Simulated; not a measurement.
**Hf¹⁴⁺ in [Kr] 4d10 4f10 5s1 5p1: an all-electron calculation**

Aim: the levels, the sizes of the orbitals and the parts of the energy of the hafnium ion Hf14+.

The numbers are computed with a radial shooting solver on a logarithmic mesh, Libxc functionals (Dirac Kohn-Sham, PW91, spin-unpolarised, spherical densities, finite nucleus; open shells fill j = l - 1/2 first), except any that are marked as measured or tabulated.

## (1) Starting point

| Property | Result |
| --- | --- |
| element | hafnium (Z = 72) |
| charge | +14 |
| electrons | 58 |
| configuration | [Kr] 4d10 4f10 5s1 5p1 |
| nuclear rms radius | 5.347 fm |

In the logs a row gives level, spin channel, occupation and eigenvalue; Etot, Ekin, Encl (electron-nucleus), Eh (Hartree) and Exc are energies, all in hartree; err is the last residual, it the number of iterations.

## (2) The run

The run's settings:

```text
Z 72
configuration [Kr] 4d10 4f10 5s1 5p1 6s0 5d0 6p0 5f0
relativity Dirac
functional pw91,pw91
spin unpolarised
j_filling energy
nucleus finite rms 5.347 fm
c 137.035999084
```

What it wrote:

```text
1s1/2   1   2.0000       -2406.82929995
2s1/2   1   2.0000        -420.75084411
2p1/2   1   2.0000        -402.45734218
2p3/2   1   4.0000        -358.64431974
3s1/2   1   2.0000        -104.60317114
3p1/2   1   2.0000         -96.47237371
3p3/2   1   4.0000         -87.07871826
3d3/2   1   4.0000         -73.27882810
3d5/2   1   6.0000         -71.23026627
4s1/2   1   2.0000         -29.80240371
4p1/2   1   2.0000         -26.45080748
4p3/2   1   4.0000         -24.23584308
4d3/2   1   4.0000         -18.69459872
4d5/2   1   6.0000         -18.27667759
4f5/2   1   6.0000         -11.31036073
4f7/2   1   4.0000         -11.22746991
5s1/2   1   1.0000         -11.70324108
5p1/2   1   1.0000         -10.50210197
5p3/2   1   0.0000          -9.97462689
6s1/2   1   0.0000          -6.36940223
5d3/2   1   0.0000          -8.08098135
5d5/2   1   0.0000          -7.98697851
6p1/2   1   0.0000          -5.84121618
6p3/2   1   0.0000          -5.62340779
5f5/2   1   0.0000          -5.85081032
5f7/2   1   0.0000          -5.83185486
Etot -15029.994111864342
Ekin 16813.93404784434
Encl -36771.499220627484
Eh 5227.389314559064
Exc -299.81825364026224
err 1.2001331544518322e-08
it 15
```

## (3) Shells

Sizes of the orbitals, from the radial functions (bohr):

| level | occupation | energy (eV) | <r> | outermost maximum (interpolated) | 90 % within | nodes |
| --- | --- | --- | --- | --- | --- | --- |
| 1s1/2 | 2 | -65493 | 0.01899 | 0.0119 | 0.0345 | 0 |
| 2s1/2 | 2 | -11449.2 | 0.07978 | 0.0683 | 0.125 | 1 |
| 2p1/2 | 2 | -10951.4 | 0.06612 | 0.0509 | 0.110 | 0 |
| 2p3/2 | 4 | -9759.2 | 0.07384 | 0.0575 | 0.120 | 0 |
| 3s1/2 | 2 | -2846.4 | 0.2081 | 0.192 | 0.306 | 2 |
| 3p1/2 | 2 | -2625.1 | 0.1980 | 0.180 | 0.298 | 1 |
| 3p3/2 | 4 | -2369.5 | 0.2124 | 0.194 | 0.318 | 1 |
| 3d3/2 | 4 | -1994.0 | 0.1863 | 0.152 | 0.290 | 0 |
| 3d5/2 | 6 | -1938.3 | 0.1907 | 0.156 | 0.296 | 0 |
| 4s1/2 | 2 | -810.96 | 0.4637 | 0.436 | 0.665 | 3 |
| 4p1/2 | 2 | -719.76 | 0.4687 | 0.436 | 0.680 | 2 |
| 4p3/2 | 4 | -659.49 | 0.4994 | 0.464 | 0.724 | 2 |
| 4d3/2 | 4 | -508.71 | 0.5130 | 0.461 | 0.764 | 1 |
| 4d5/2 | 6 | -497.33 | 0.5229 | 0.470 | 0.779 | 1 |
| 5s1/2 | 1 | -318.46 | 0.9738 | 0.932 | 1.37 | 4 |
| 4f5/2 | 6 | -307.77 | 0.5573 | 0.432 | 0.884 | 0 |
| 4f7/2 | 4 | -305.52 | 0.5624 | 0.436 | 0.891 | 0 |
| 5p1/2 | 1 | -285.78 | 1.021 | 0.972 | 1.44 | 3 |
| 5p3/2 | 0 | -271.42 | 1.073 | 1.03 | 1.51 | 3 |
| 5d3/2 | 0 | -219.89 | 1.188 | 1.13 | 1.69 | 2 |
| 5d5/2 | 0 | -217.34 | 1.203 | 1.14 | 1.71 | 2 |
| 6s1/2 | 0 | -173.32 | 1.707 | 1.74 | 2.35 | 5 |
| 5f5/2 | 0 | -159.21 | 1.428 | 1.37 | 2.06 | 1 |
| 6p1/2 | 0 | -158.95 | 1.789 | 1.83 | 2.47 | 4 |
| 5f7/2 | 0 | -158.69 | 1.434 | 1.38 | 2.07 | 1 |
| 6p3/2 | 0 | -153.02 | 1.852 | 1.89 | 2.56 | 4 |

The radial density on a logarithmic grid:

| r (bohr) | 4πr²ρ (e/bohr) |
| --- | --- |
| 0.000797 | 4.848 |
| 0.00120 | 9.178 |
| 0.00180 | 16.86 |
| 0.00271 | 29.62 |
| 0.00407 | 48.73 |
| 0.00618 | 73.18 |
| 0.00929 | 94.48 |
| 0.0140 | 101.1 |
| 0.0210 | 92.06 |
| 0.0316 | 94.47 |
| 0.0475 | 123.2 |
| 0.0714 | 123.6 |
| 0.107 | 101.0 |
| 0.162 | 118.9 |
| 0.243 | 76.29 |
| 0.365 | 63.19 |
| 0.554 | 54.65 |
| 0.833 | 16.05 |
| 1.25 | 2.685 |
| 1.88 | 0.1051 |

Slater integrals of the outer shells (eV):

| integral | shells | value |
| --- | --- | --- |
| F0 | 5p1/2, 5p1/2 | 23.900 |
| F2 | 5p1/2, 5p1/2 | 13.001 |
| F0 | 5p1/2, 4f7/2 | 28.615 |
| F2 | 5p1/2, 4f7/2 | 10.175 |
| G2 | 5p1/2, 4f7/2 | 4.136 |
| G4 | 5p1/2, 4f7/2 | 3.538 |
| F0 | 5p1/2, 4f5/2 | 28.665 |
| F2 | 5p1/2, 4f5/2 | 10.109 |
| G2 | 5p1/2, 4f5/2 | 4.066 |
| G4 | 5p1/2, 4f5/2 | 3.489 |

X-ray form factor f at sin θ/λ (1/Å): 0.05: 57.78, 0.15: 56.07, 0.25: 52.95, 0.4: 46.66, 0.6: 37.71, 1: 24.53, 1.5: 17.04.

## (4) What came out

| quantity | value |
| --- | --- |
| total energy | -15029.9941 hartree |
| exchange-correlation share of it | 1.99 % |
| −T/E | 1.1187 |
| highest occupied level | 5p1/2, -285.78 eV |
| most extended occupied level | 5p1/2, <r> = 1.02 bohr |
| radius at density 0.001 e/bohr³ | 2.01 bohr |
| maxima of the radial density | 4 |

5 principal shells are occupied and 4 maxima appear in the radial density; where shells overlap, one shows as a shoulder or not at all. −T/E is 1.119: with relativity the kinetic term as defined here no longer equals −E. This is not the tabulated ground configuration, so its levels and sizes aren't those of the ground state, and no measured value stands beside it.

The run behind this took 0.18 s of wall time on one thread (processor not recorded).
